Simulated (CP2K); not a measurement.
**C3H2BrF3 (SMILES F/C(Br)=C\C(F)F), run twice**

Aim: energy and forces of C3H2BrF3 at PM3.

The results are computed with CP2K 2026.2.

3 further runs of the same task are left out: 2 that didn't finish, 1 set aside as unsound or not needed.

### Step 1. The system as given

The species is C3H2BrF3 (9 atoms), meant as a singlet with charge 0. SMILES: `F/C(Br)=C\C(F)F`. The shape comes from a force field and isn't a relaxed structure. This is one conformer, not always the lowest.

Bond lengths: F1–C2 1.332 Å, C2–Br3 1.879 Å, C2–C4 1.344 Å, C4–C5 1.427 Å, C5–F6 1.355 Å, C5–F7 1.363 Å, C4–H8 1.090 Å, C5–H9 1.084 Å. Some angles: F1–C2–Br3 118.6°, F1–C2–C4 116.0°, Br3–C2–C4 125.3°, C2–C4–C5 126.0°, C4–C5–F6 109.6°, C4–C5–F7 113.2°, F6–C5–F7 104.0°, C2–C4–H8 117.8°, C5–C4–H8 115.8°, C4–C5–H9 116.8°.

### Step 2. Try one

molecule.xyz

```xyz
9

F      0.115600     0.715300    -1.856700
C     -0.434300    -0.331000    -1.242100
Br    -1.377300    -1.585700    -2.274600
C     -0.174300    -0.445300     0.071500
C      0.478700     0.529500     0.884500
F      1.525900    -0.042700     1.526400
F     -0.308400     1.002800     1.892200
H     -0.596500    -1.299900     0.601100
H      0.859100     1.410700     0.380700
```

qs.inp

```
&GLOBAL
    PROJECT_NAME qs
    RUN_TYPE ENERGY_FORCE
    PRINT_LEVEL MEDIUM
&END

&FORCE_EVAL
    METHOD QUICKSTEP
    &DFT
        # Quickstep
        &QS
            METHOD PM3
            EPS_DEFAULT 1.0E-10
            &SE
                &COULOMB
                    CUTOFF [angstrom] 50
                    RC_RANGE [angstrom] 0
                &END
                &EXCHANGE
                    CUTOFF [angstrom] 50
                    RC_RANGE [angstrom] 0
                &END
            &END
        &END
        &POISSON
            PERIODIC NONE
            POISSON_SOLVER ANALYTIC
        # SCF settings
        &SCF
            SCF_GUESS ATOMIC
            EPS_SCF 1.0E-07
            MAX_SCF 40
            &OT
                MINIMIZER DIIS
                PRECONDITIONER FULL_ALL
            &END
            &OUTER_SCF
                EPS_SCF 1.0E-07
                MAX_SCF 8
            &END
        &END
        # extra output
        &PRINT
            &MOMENTS
                PERIODIC F
                REFERENCE COM
                MAX_MOMENT 1
            &END
            &MO_CUBES
                NLUMO 5
                NHOMO -1
                WRITE_CUBE F
            &END
            &HIRSHFELD OFF
            &END
        &END
    &END
    # structure
    &SUBSYS
        # box in angstrom
        &CELL
            ABC 10.9 11 12.2
            PERIODIC NONE
        &END
        &TOPOLOGY
            COORD_FILE_NAME molecule.xyz
            COORD_FILE_FORMAT XYZ
            &CENTER_COORDINATES
            &END
        &END
    &END
    &PRINT
        &FORCES ON
        &END
    &END
&END
```

The run is started by

```console
$ OMP_NUM_THREADS=1 cp2k.psmp qs.inp > qs.out
```

Output:

```text
Possible matches for unknown subsection

 SCF

   enum MT in section %__ROOT__%FORCE_EVAL%DFT%POISSON for keyword POISSON_SOLVER score:  107
   enum MT in section %__ROOT__%FORCE_EVAL%DFT%POISSON for keyword POISSON score:  107
   enum MT in section %__ROOT__%FORCE_EVAL%DFT%POISSON for keyword PSOLVER score:  107
   enum X in section %__ROOT__%FORCE_EVAL%DFT%POISSON for keyword PERIODIC score:  107
   enum Y in section %__ROOT__%FORCE_EVAL%DFT%POISSON for keyword PERIODIC score:  107

 *******************************************************************************
 *   ___                                                                       *
 *  /   \                                                                      *
 * [ABORT]                                                                     *
 *  \___/                unknown subsection SCF of section POISSON             *
 *    |                                                                        *
 *  O/|                                                                        *
 * /| |                                                                        *
 * / \                                               input/input_parsing.F:192 *
 *******************************************************************************

 ===== Routine Calling Stack =====

            5 section_vals_parse
            4 section_vals_parse
            3 section_vals_parse
            2 section_vals_parse
            1 read_input
```

It took 1.2 s on 1 thread of AMD EPYC 7R43 (Zen 3), shared host; peak memory 0.16 GiB.

### Step 3. Reading the log

The program refused the input.

The log says `\___/                unknown subsection SCF of section POISSON`. What is wrong: a section of the input isn't closed.

### Step 4. The mended input

molecule.xyz is that of step 2.

mol.inp

```
&GLOBAL
    PROJECT_NAME mol
    RUN_TYPE ENERGY_FORCE
    PRINT_LEVEL LOW
&END GLOBAL

&FORCE_EVAL
    METHOD QUICKSTEP
    &DFT
        &QS
            METHOD PM3
            EPS_DEFAULT 1.0E-10
            &SE
                &COULOMB
                    CUTOFF [angstrom] 50
                    RC_RANGE [angstrom] 0
                &END COULOMB
                &EXCHANGE
                    CUTOFF [angstrom] 50
                    RC_RANGE [angstrom] 0
                &END EXCHANGE
            &END SE
        &END QS
        &POISSON
            PERIODIC NONE
            POISSON_SOLVER ANALYTIC
        &END POISSON
        &SCF
            SCF_GUESS ATOMIC
            EPS_SCF 1.0E-07
            MAX_SCF 40
            &OT
                MINIMIZER DIIS
                PRECONDITIONER FULL_ALL
            &END OT
            &OUTER_SCF
                EPS_SCF 1.0E-07
                MAX_SCF 8
            &END OUTER_SCF
        &END SCF
        &PRINT
            &MOMENTS
                PERIODIC F
                REFERENCE COM
                MAX_MOMENT 1
            &END MOMENTS
            &MO_CUBES
                NLUMO 5
                NHOMO -1
                WRITE_CUBE F
            &END MO_CUBES
            &HIRSHFELD OFF
            &END HIRSHFELD
        &END PRINT
    &END DFT
    ! structure
    &SUBSYS
        &CELL
            ABC 10.9 11 12.2
            PERIODIC NONE
        &END CELL
        &TOPOLOGY
            COORD_FILE_NAME molecule.xyz
            COORD_FILE_FORMAT XYZ
            &CENTER_COORDINATES
            &END CENTER_COORDINATES
        &END TOPOLOGY
    &END SUBSYS
    ! extra output
    &PRINT
        &FORCES ON
        &END FORCES
    &END PRINT
&END FORCE_EVAL
```

The run is started by

```console
$ OMP_NUM_THREADS=1 cp2k.psmp mol.inp > mol.out
```

Output:

```text
CP2K| version string:                                       CP2K version 2026.2
[...]
 GLOBAL| Method name                                                        CP2K
[...]
 GLOBAL| Run type                                                   ENERGY_FORCE
[...]
                             - Atoms:                                          9
[...]
                             - Spherical basis functions:                     30
[...]
 Number of electrons:                                                         42
[...]
     1 OT DIIS     0.15E+00    0.0     0.31009990       -69.8984469350 -6.99E+01
[...]
     9 OT DIIS     0.15E+00    0.0     0.00000003       -75.7059115079 -4.22E-12
  *** SCF run converged in     9 steps ***
  Core-core repulsion energy [eV]:                           3821.17720030057308
  Core Hamiltonian energy [eV]:                             -3489.75797801412546
  Two-electron integral energy [eV]:                        -4782.96368107699800
  Electronic energy [eV]:                                   -5881.23981855262446
  Total energy [eV]:                                        -2060.06261825205138
  Atomic reference energy [eV]:                              2055.29498296719248
  Heat of formation [kcal/mol]:                              -109.94429024239918
[...]
 SE_DIPOLE| Moment [Debye]          1.04547412       1.02133947       1.68551432
 SE_DIPOLE| Derivative [a.u.]       0.00000000       0.00000000       0.00000000
 *** WARNING in qs_scf_post_se.F:140 :: Printing of MO cube files not ***
 *** implemented for Semi-Empirical method.                           ***
 ENERGY| Total FORCE_EVAL ( QS ) energy [hartree]            -75.705911507903721
 FORCES| Atomic forces [hartree/bohr]
 FORCES|   Atom     x               y               z               |f|
 FORCES|      1 -1.37104306E-02 -6.78317621E-03 -2.37679410E-02   2.82648616E-02
 FORCES|      2  2.71896420E-02  1.68852208E-02  1.90988777E-02   3.72713622E-02
 FORCES|      3  4.94430389E-03  7.80128138E-03  4.45463449E-03   1.02542626E-02
 FORCES|      4 -6.34278750E-02 -5.90036162E-02 -4.81454458E-02   9.91085566E-02
 FORCES|      5  2.86257967E-02  3.72311943E-02  4.15603364E-02   6.27125157E-02
 FORCES|      6  1.00032577E-02  1.28807378E-03  1.27223039E-02   1.62351875E-02
 FORCES|      7  1.42294450E-03 -3.01490421E-03  2.13358227E-03   3.95810456E-03
 FORCES|      8 -1.10872604E-03 -7.41870046E-03  1.45530119E-03   7.64096143E-03
 FORCES|      9  6.06108684E-03  1.30146269E-02 -9.51164918E-03   1.72217524E-02
 FORCES| Sum     1.49880108E-15  4.44089210E-16  1.74860126E-15
 FORCES| Total atomic force                                       2.34546931E-15
[...]
```

It took 1.9 s on 1 thread of AMD EPYC 7R43 (Zen 3), shared host; peak memory 0.18 GiB.

### Step 5. Results

Level: PM3.

```
                                 quantity            value
                             total energy     -75.70591 Eh
                            dipole moment           2.23 D
heat of formation at this unrelaxed shape  -109.9 kcal/mol
                 largest force on an atom       5.096 eV/Å
```

The largest force is 5.10 eV/Å: the shape isn't a stationary point for this species at this level.
